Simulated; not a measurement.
**8 HF in a periodic box: molecular dynamics**

Aim: see how the packed molecules move, order and perhaps react. The start is relaxed first. Runs: 110 steps of 0.75 fs under a Langevin thermostat at 350 K; 200 steps of 0.5 fs at constant energy, with velocities drawn for 350 K. The molecules were packed at random to 0.977 g/cm³.

Program: an electronic-structure code. Level of theory: DFT r2SCAN, plane waves, PAW, scalar-relativistic, no spin polarisation. These are calculated values, not measurements.

1 further run of the same task is left out (it didn't finish).

## 1. Starting point

The cell holds 16 atoms (F8H8): a = 6.479 Å, b = 6.479 Å, c = 6.479 Å, α = 90.00°, β = 90.00°, γ = 90.00°.

As a file:

```xyz
16
Lattice="6.4792 0.0000 0.0000 0.0000 6.4792 0.0000 0.0000 0.0000 6.4792" Properties=species:S:1:pos:R:3 pbc="T T T"
F     2.4487    0.5260    5.0043
H     1.6442    0.9966    4.9450
F     4.5130    2.5732    0.0554
H     4.5999    3.4048    0.4714
F     0.1905    2.9091    1.3445
H     0.0283    3.4335    2.1000
F     2.9044    4.4075    0.6226
H     3.1679    5.2417    0.2960
F     0.0047    0.4458    1.8033
H     0.8566    0.6852    2.1016
F     3.9253    1.6157    2.9090
H     3.1168    1.4363    2.4773
F     5.8019    5.1623    0.6075
H     5.1092    5.4219    0.0375
F     4.0523    5.7671    2.4112
H     3.1369    5.6066    2.3191
```

## 2. Preparing the start

input.yaml

```yaml
accuracy: low
crystal:
  lattice:
    - [6.479224, 0.0, 0.0]
    - [0.0, 6.479224, 0.0]
    - [0.0, 0.0, 6.479224]
  atoms:
    - { symbol: F, position: [0.3779284, 0.0811877, 0.772355] }
    - { symbol: H, position: [0.2537656, 0.1538174, 0.7632018] }
    - { symbol: F, position: [0.6965376, 0.3971523, 0.0085449] }
    - { symbol: H, position: [0.7099486, 0.5254973, 0.0727552] }
    - { symbol: F, position: [0.0294076, 0.4489885, 0.2075069] }
    - { symbol: H, position: [0.0043602, 0.5299196, 0.3241176] }
    - { symbol: F, position: [0.4482601, 0.6802458, 0.0960967] }
    - { symbol: H, position: [0.4889376, 0.8090085, 0.0456909] }
    - { symbol: F, position: [0.0007237, 0.0688073, 0.2783157] }
    - { symbol: H, position: [0.132214, 0.1057525, 0.3243658] }
    - { symbol: F, position: [0.605831, 0.249369, 0.4489715] }
    - { symbol: H, position: [0.4810523, 0.2216724, 0.3823499] }
    - { symbol: F, position: [0.8954634, 0.7967416, 0.0937653] }
    - { symbol: H, position: [0.7885577, 0.8368057, 0.0057806] }
    - { symbol: F, position: [0.6254277, 0.8900919, 0.3721466] }
    - { symbol: H, position: [0.4841492, 0.8653237, 0.357928] }
basis:
  ecutwfc: 500.0
kpoints:
  mp_grid: { grid: [1, 1, 1] }
hamiltonian:
  xc: r2scan
scf:
  occupations: { method: fermi_dirac, width: 0.05 }
  lower_state_search: "off"
relax:
  f_tol: 0.3
  max_steps: 15
  adjacent_minimum: "off"
```

The run is started by

```
dft run input.yaml --threads 1 --pin off --max-ram 3072MiB --backend cpu --events-out ev --progress --plain --runs-dir out
```

Standard output, shortened:

```text
settings of this run that can trade accuracy for cost: accuracy: low. Do not mix this run's numbers with those of runs without the same settings; the input reference describes each key
Warning: RAYON_NUM_THREADS=1 ignored (pool sized by the plan → 1); use --threads N
[...]
Pseudopotentials: kind: paw
Pseudopotential: F, paw, valence charge 7, recommended cutoff 500 eV (meta_gga), F.paw
Pseudopotential: H, paw, valence charge 1, recommended cutoff 500 eV (meta_gga), H.paw
Functional definition: r2SCAN
[...]
Crystal: 16 atoms, lattice volume = 272.000 Å³
Basis set: ecut = 500 eV, 6931 PW (Γ), exchange–correlation on 144×144×144 points (27 copies of the dense FFT grid, shifted against one another)
[...]
k-points: 1
[...]
SCF iter   1: F=-6604.028083 eV  HF=-6604.306241 eV  |F-HF|=2.78e-1  |Δ(HF+E_count)|=         —  Δρ=8.83e-3  dr2=2.19e-1  dr2_τ=7.13e-1  ethr=1.77e-3  ⟨swp⟩=7.0  Hψ=236  notcnv=0  defer=5
[...]
relax step   1: F+E_penalty+E_count = -6604.13127386 eV  Δ(F+E_penalty+E_count) = +0.000e0 eV  max|allowed force component| = 1.252e0 eV/Å  Δτ_max = 0.0000 Å  (6 SCF iters, dr2 threshold 1.00e-4 eV, accepted)
[...]
relax step   4: F+E_penalty+E_count = -6605.89586842 eV  Δ(F+E_penalty+E_count) = -6.313e-1 eV  max|allowed force component| = 2.046e0 eV/Å  Δτ_max = 0.1949 Å  (6 SCF iters, dr2 threshold 1.00e-4 eV, accepted)
[...]
relax step   5: F+E_penalty+E_count = -6606.26618772 eV  Δ(F+E_penalty+E_count) = -3.703e-1 eV  max|allowed force component| = 1.891e0 eV/Å  Δτ_max = 0.1949 Å  (7 SCF iters, dr2 threshold 1.00e-4 eV, accepted)
[...]
```

## 3. The log goes on: start relaxed

Output, continued, shortened:

```text
[...]
relax step   6: F+E_penalty+E_count = -6606.55898873 eV  Δ(F+E_penalty+E_count) = -2.928e-1 eV  max|allowed force component| = 1.317e0 eV/Å  Δτ_max = 0.2000 Å  (6 SCF iters, dr2 threshold 1.00e-4 eV, accepted)
[...]
relax step   8: F+E_penalty+E_count = -6607.00254194 eV  Δ(F+E_penalty+E_count) = -1.678e-1 eV  max|allowed force component| = 1.117e0 eV/Å  Δτ_max = 0.1950 Å  (6 SCF iters, dr2 threshold 1.00e-4 eV, accepted)
[...]
    - { symbol: H, position: [0.9285413956556479, 0.8305994739520823, 0.17559199454138052] }
    - { symbol: F, position: [0.6071043959741033, 0.9496217955399098, 0.3565110448364348] }
    - { symbol: H, position: [0.5272369724857977, 0.8671928202991332, 0.26572459893538336] }
settings of this run that can trade accuracy for cost: accuracy: low. Do not mix this run's numbers with those of runs without the same settings; the input reference describes each key
```

It took 2.5 min on 1 thread of Arm Neoverse V1, shared host; peak memory 0.53 GiB.

Relaxation path:

```
step  energy from step 1 (eV/cell)  largest force component (eV/Å)
   1                        0.0000                          1.2515
   2                       -0.7846                          1.2865
   3                       -1.1333                          2.5489
   4                       -1.7646                          2.0458
   5                       -2.1349                          1.8909
   6                       -2.4277                          1.3175
   7                       -2.7035                          0.9960
   8                       -2.8713                          1.1169
   9                       -3.0246                          1.0151
  10                       -3.2042                          1.1453
  11                       -3.3916                          0.7306
  12                       -3.5114                          0.4771
  13                       -3.6001                          0.5740
  14                       -3.6653                          0.2256
  15                       -3.6653                          0.2262
```

Step 1 is the start. Step 15 solves the same geometry again.

Largest move: H2, 1.52 Å.

## 4. Run 1

110 steps of 0.75 fs under a Langevin thermostat at 350 K, from the relaxed start.

input.yaml

```yaml
accuracy: low
crystal:
  lattice:
    - [6.479224, 0.0, 0.0]
    - [0.0, 6.479224, 0.0]
    - [0.0, 0.0, 6.479224]
  atoms:
    - { symbol: F, position: [0.39090865, 0.05553351, 0.83718674] }
    - { symbol: H, position: [0.46168036, 0.18077657, 0.86799652] }
    - { symbol: F, position: [0.58662799, 0.36523521, -0.01027904] }
    - { symbol: H, position: [0.54200408, 0.50270838, 0.00740036] }
    - { symbol: F, position: [0.08074312, 0.39931221, 0.25127193] }
    - { symbol: H, position: [-0.00500148, 0.5091354, 0.20309658] }
    - { symbol: F, position: [0.42541273, 0.75260805, 0.06325547] }
    - { symbol: H, position: [0.41005135, 0.86819742, -0.0299421] }
    - { symbol: F, position: [0.06777617, 0.01665406, 0.23591227] }
    - { symbol: H, position: [0.04921738, 0.16293364, 0.23963907] }
    - { symbol: F, position: [0.5295544, 0.31479584, 0.5122402] }
    - { symbol: H, position: [0.5447295, 0.18409148, 0.4523612] }
    - { symbol: F, position: [0.8759777, 0.70098534, 0.12592558] }
    - { symbol: H, position: [0.9285414, 0.83059947, 0.17559199] }
    - { symbol: F, position: [0.6071044, 0.9496218, 0.35651104] }
    - { symbol: H, position: [0.52723697, 0.86719282, 0.2657246] }
basis:
  ecutwfc: 500.0
kpoints:
  mp_grid: { grid: [1, 1, 1] }
hamiltonian:
  xc: r2scan
scf:
  occupations: { method: fermi_dirac, width: 0.05 }
  lower_state_search: "off"
md:
  timestep: 0.75
  n_steps: 110
  ensemble: nvt_langevin
  temperature: 350.0
  initial_velocities: maxwell_boltzmann
  seed: 147018
  friction: 0.02
```

The run is started by

```
dft run input.yaml --threads 1 --pin off --max-ram 3072MiB --backend cpu --events-out ev --progress --plain --runs-dir out
```

Standard output, shortened:

```text
Warning: md: disabling space-group detection — thermal motion breaks the input geometry's symmetry, so no spatial operation reduces the k-mesh or symmetrises the density; time reversal is kept, so that k and −k are solved as one point where they differ and the mesh holds both, and exact [...]
settings of this run that can trade accuracy for cost: accuracy: low. Do not mix this run's numbers with those of runs without the same settings; the input reference describes each key
Warning: RAYON_NUM_THREADS=1 ignored (pool sized by the plan → 1); use --threads N
[...]
Pseudopotentials: kind: paw
[...]
Bands: 48, of which v1, the nominal top of the filled ones, is band 32 counted from 1 (31 counted from 0)
Symmetry: 1 space group operations
k-points: 1
[...]
SCF iter   1: F=-6607.734070 eV  HF=-6607.905323 eV  |F-HF|=1.71e-1  |Δ(HF+E_count)|=         —  Δρ=8.14e-3  dr2=1.59e-1  dr2_τ=6.01e-1  ethr=1.77e-3  ⟨swp⟩=7.0  Hψ=229  notcnv=0  defer=1
[...]
md step     0: t =     0.00 fs  T =   328.1 K  F+E_penalty+E_count = -6607.79655500 eV  E_kin = 0.678615 eV  (9 SCF iters)
[...]
md step     5: t =     3.75 fs  T =   276.8 K  F+E_penalty+E_count = -6607.70712662 eV  E_kin = 0.572527 eV  (6 SCF iters)
md step     6: t =     4.50 fs  T =   262.3 K  F+E_penalty+E_count = -6607.68340652 eV  E_kin = 0.542402 eV  (5 SCF iters)
```

## 5. The log goes on: dynamics from the start

Output, continued, shortened:

```text
md step     7: t =     5.25 fs  T =   232.7 K  F+E_penalty+E_count = -6607.63802049 eV  E_kin = 0.481261 eV  (6 SCF iters)
[...]
md step    22: t =    16.50 fs  T =   198.2 K  F+E_penalty+E_count = -6607.38611190 eV  E_kin = 0.409939 eV  (5 SCF iters)
[...]
md step    37: t =    27.75 fs  T =   216.4 K  F+E_penalty+E_count = -6607.36314799 eV  E_kin = 0.447577 eV  (5 SCF iters)
[...]
  atom   6  H      0.22871434    -0.30837586     0.08321015
  atom   7  F     -0.10531178    -0.21783191     0.42191963
  atom   8  H      0.07686992     0.46847787    -0.59455342
[...]
--- MD trajectory: 110 steps, t = 0.0 → 82.5 fs ---
  final state: T = 333.8 K   F+E_penalty+E_count = -6607.50560962 eV   E_kin = 0.690318 eV
settings of this run that can trade accuracy for cost: accuracy: low. Do not mix this run's numbers with those of runs without the same settings; the input reference describes each key
```

Wall time 17 min (1 thread of Arm Neoverse V1, shared host); peak memory 0.54 GiB.

## 6. What the atoms did

The trajectory, every 8 steps (energies from step 0); msd is the mean square displacement from the start, the centre of mass held:

```
time (fs)  T (K)  potential energy change (meV/atom)  msd H (Å²)  msd F (Å²)
      0.0    328                                 0.0       0.000       0.000
      6.0    221                                13.6       0.029       0.001
     12.0    164                                27.7       0.066       0.003
     18.0    201                                24.0       0.066       0.008
     24.0    228                                25.1       0.054       0.012
     30.0    221                                24.1       0.046       0.017
     36.0    278                                24.8       0.033       0.022
     42.0    305                                17.7       0.028       0.028
     48.0    306                                23.2       0.041       0.035
     54.0    242                                27.5       0.048       0.043
     60.0    369                                20.7       0.058       0.051
     66.0    293                                30.1       0.072       0.060
     72.0    343                                28.9       0.083       0.070
     78.0    313                                23.0       0.094       0.080
     82.5    334                                18.2       0.092       0.088
```

time (fs), T (K) and a bar:
```
      0.0        328 #########################
      3.8        277 ##################
      7.5        162 
     10.5        159 
     14.2        199 ######
     18.0        201 ######
     21.8        246 #############
     24.8        247 #############
     28.5        236 ###########
     32.2        203 #######
     36.0        278 ##################
     39.8        261 ###############
     42.8        341 ###########################
     46.5        336 ##########################
     50.2        253 ##############
     54.0        242 ############
     57.8        278 ##################
     60.8        360 ##############################
     64.5        352 #############################
     68.2        292 ####################
     72.0        343 ###########################
     75.0        255 ##############
     78.8        312 #######################
     82.5        334 ##########################
```

Pair distribution over the second half of the run:

```
r (Å)  g F–F  g F–H  g H–H
 0.68   0.00   0.00   0.00
 0.84   0.00   6.16   0.00
 1.00   0.00  12.63   0.00
 1.16   0.00   0.00   0.00
 1.32   0.00   0.22   0.00
 1.48   0.00   2.51   0.00
 1.64   0.00   2.45   0.00
 1.80   0.00   0.97   0.00
 1.96   0.00   0.34   0.67
 2.12   0.00   0.00   2.58
 2.28   0.29   0.08   2.00
 2.44   2.73   0.30   1.23
 2.60   2.03   0.26   1.43
 2.76   1.86   0.68   0.72
 2.92   0.88   0.82   0.61
 3.08   0.48   0.82   0.65
```

First peaks of g(r) (not always the tallest), and, where a minimum follows, the mean number of second-named atoms round a first-named one up to the next minimum:

```
pair  peak (Å)  height  minimum (Å)  neighbours
 F–F      2.52     2.9            -           -
 F–H      0.92    15.2         1.16         1.0
 H–H      2.20     2.8         2.84         2.5
```

## 7. Positions and forces

Extended XYZ, with forces in eV/Å:

```xyz
16
Lattice="6.479 0.000 0.000 0.000 6.479 0.000 0.000 0.000 6.479" Properties=species:S:1:pos:R:3:forces:R:3 pbc="T T T" time_fs=13.5 T=175 dE=0.4269
F     2.552    0.327    5.400   -0.217   -0.435   -0.140
H     2.754    1.144    5.808    0.503    0.573    0.083
F     3.775    2.307   -0.022   -0.214   -0.094   -0.102
H     3.479    3.158   -0.261    0.042    0.212    0.209
F     0.533    2.577    1.665    0.372   -0.314    0.157
H     0.107    3.404    1.589   -0.492    0.351   -0.406
F     2.705    4.907    0.408    0.238   -1.098    0.562
H     2.819    5.658   -0.146   -0.363    0.718   -0.765
F     0.374    0.101    1.576   -0.037    0.083   -0.267
H     0.227    1.030    1.464    0.105    0.093    0.209
F     3.498    2.069    3.319    0.300   -0.452   -0.209
H     3.772    1.244    2.950   -0.400    0.472    0.213
F     5.656    4.595    0.799    0.143    0.177   -0.156
H     6.017    5.481    0.881    0.001   -0.421    0.360
F     3.949    6.130    2.241    0.473    0.614    0.645
H     3.616    5.491    1.657   -0.453   -0.479   -0.392
16
Lattice="6.479 0.000 0.000 0.000 6.479 0.000 0.000 0.000 6.479" Properties=species:S:1:pos:R:3:forces:R:3 pbc="T T T" time_fs=27.8 T=216 dE=0.4334
F     2.566    0.313    5.390    0.558    1.181   -0.043
H     3.113    1.101    5.635   -0.869   -0.984   -0.038
F     3.722    2.241    0.025    0.371   -0.860   -0.027
H     3.405    3.096   -0.097   -0.384    1.019   -0.037
F     0.516    2.608    1.725   -0.329    0.352   -0.365
H    -0.056    3.297    1.366    0.346   -0.286    0.193
F     2.669    4.916    0.396   -0.475    0.273   -0.731
H     2.417    5.665   -0.213    0.813   -0.727    0.703
F     0.257    0.118    1.604    0.517    0.448    0.010
H     0.411    1.056    1.480   -0.294   -0.028    0.157
F     3.531    2.068    3.297   -0.402    2.464    0.804
H     3.685    1.218    3.087    0.388   -2.576   -0.864
F     5.673    4.620    0.797    0.116   -0.570   -0.282
H     6.154    5.429    0.978   -0.219    0.006    0.176
F     3.967    6.070    2.225    0.192    0.349    0.467
H     3.699    5.497    1.536   -0.330   -0.059   -0.122
16
Lattice="6.479 0.000 0.000 0.000 6.479 0.000 0.000 0.000 6.479" Properties=species:S:1:pos:R:3:forces:R:3 pbc="T T T" time_fs=41.2 T=268 dE=0.3232
F     2.600    0.319    5.381   -0.500   -0.908   -0.356
H     3.078    1.062    5.691    0.177    0.754    0.168
F     3.637    2.207    0.053    0.076    1.076    0.466
H     3.377    3.109    0.231    0.099   -0.758   -0.306
F     0.472    2.634    1.728    0.515   -0.700    0.274
H     0.022    3.296    1.239   -0.454    0.712   -0.153
F     2.628    4.888    0.402    0.046    0.090   -0.029
H     2.541    5.627   -0.229    0.100   -0.148   -0.054
F     0.164    0.170    1.643    0.489    1.006    0.196
H     0.253    1.142    1.649   -0.288   -0.593   -0.060
F     3.547    2.064    3.304    0.172   -2.152   -1.391
H     3.614    1.215    2.796   -0.106    1.924    1.397
F     5.740    4.605    0.791   -0.232   -0.305   -0.235
H     5.938    5.450    1.197    0.082   -0.143   -0.091
F     3.929    6.015    2.285   -0.449    0.139   -0.571
H     3.446    5.649    1.538    0.274    0.006    0.747
16
Lattice="6.479 0.000 0.000 0.000 6.479 0.000 0.000 0.000 6.479" Properties=species:S:1:pos:R:3:forces:R:3 pbc="T T T" time_fs=54.8 T=267 dE=0.3717
F     2.601    0.304    5.323   -0.017   -0.027    0.293
H     2.807    1.110    5.799    0.069   -0.356   -0.360
F     3.555    2.189    0.147    0.635   -1.795   -0.136
H     3.320    3.049    0.277   -0.672    2.018    0.275
F     0.420    2.633    1.716    0.107    0.356   -0.001
H     0.016    3.448    1.369   -0.045   -0.631    0.049
F     2.624    4.853    0.434    0.029   -0.803    0.246
H     2.745    5.439   -0.297   -0.191    0.763   -0.425
F     0.096    0.204    1.729    0.185   -0.866    0.134
H     0.021    1.137    1.774   -0.016    0.780   -0.099
F     3.562    2.003    3.319   -0.096    2.406    1.190
H     3.617    1.236    2.873    0.125   -2.435   -1.202
F     5.770    4.542    0.779   -0.035    0.135    0.225
H     5.944    5.308    1.326   -0.125    0.243   -0.356
F     3.863    5.957    2.316    0.628    0.658    0.818
H     3.321    5.516    1.715   -0.579   -0.447   -0.651
16
Lattice="6.479 0.000 0.000 0.000 6.479 0.000 0.000 0.000 6.479" Properties=species:S:1:pos:R:3:forces:R:3 pbc="T T T" time_fs=69.0 T=340 dE=0.4196
F     2.593    0.252    5.266   -0.273   -0.729    0.297
H     2.718    1.089    5.681    0.371    0.234    0.171
F     3.481    2.148    0.229   -0.610    0.914    0.105
H     3.069    2.998    0.389    0.470   -0.783   -0.257
F     0.406    2.658    1.718    0.690   -1.145    0.483
H    -0.261    3.250    1.420   -0.219    0.734   -0.258
F     2.602    4.739    0.454   -0.146    1.255   -1.079
H     2.579    5.516   -0.192    0.107   -1.126    0.824
F     0.036    0.213    1.788    0.143    0.620   -0.047
H     0.127    1.189    1.752   -0.104   -0.747   -0.059
F     3.595    1.914    3.355    0.295   -0.184   -0.038
H     3.860    1.041    3.133   -0.377    0.295   -0.043
F     5.739    4.472    0.778   -0.308    1.249   -0.096
H     5.957    5.364    1.096   -0.127   -0.691   -0.043
F     3.810    5.960    2.323   -0.655   -1.258   -0.682
H     3.316    5.293    1.804    0.742    1.362    0.723
16
Lattice="6.479 0.000 0.000 0.000 6.479 0.000 0.000 0.000 6.479" Properties=species:S:1:pos:R:3:forces:R:3 pbc="T T T" time_fs=82.5 T=334 dE=0.2909
F     2.570    0.156    5.216    0.339    0.389    0.552
H     2.960    0.967    5.567   -0.446   -0.624   -0.174
F     3.390    2.062    0.280   -0.151    0.118   -0.062
H     2.905    2.850    0.444    0.192   -0.158   -0.121
F     0.435    2.646    1.776    0.020    0.110   -0.091
H    -0.129    3.348    1.420    0.229   -0.308    0.083
F     2.563    4.664    0.453   -0.105   -0.218    0.422
H     2.497    5.346   -0.193    0.077    0.469   -0.595
F    -0.004    0.217    1.845    0.121    0.160   -0.333
H     0.113    1.170    1.721   -0.118   -0.452    0.161
F     3.612    1.870    3.384   -0.002   -1.318   -0.106
H     3.593    0.923    3.198    0.019    1.429    0.036
F     5.668    4.437    0.745   -0.114    0.159   -0.225
H     5.995    5.294    0.973   -0.005    0.359    0.364
F     3.814    5.926    2.394    0.860    0.710    1.091
H     3.322    5.453    1.794   -0.915   -0.824   -1.003
```

On run 1: Against a set 350 K the second half averages 308 K with a spread of 33 K (in equilibrium 16 atoms would scatter by about 71 K, over a far longer run); 25 meV/atom has gone into potential energy, and a thermostat that acts over some 50 fs has not made it up in 82 fs. Over the second half H atoms stand 0.3 Å (root mean square) from where they began, and the farthest move is 0.6 Å.

[end of part 1 of 2]
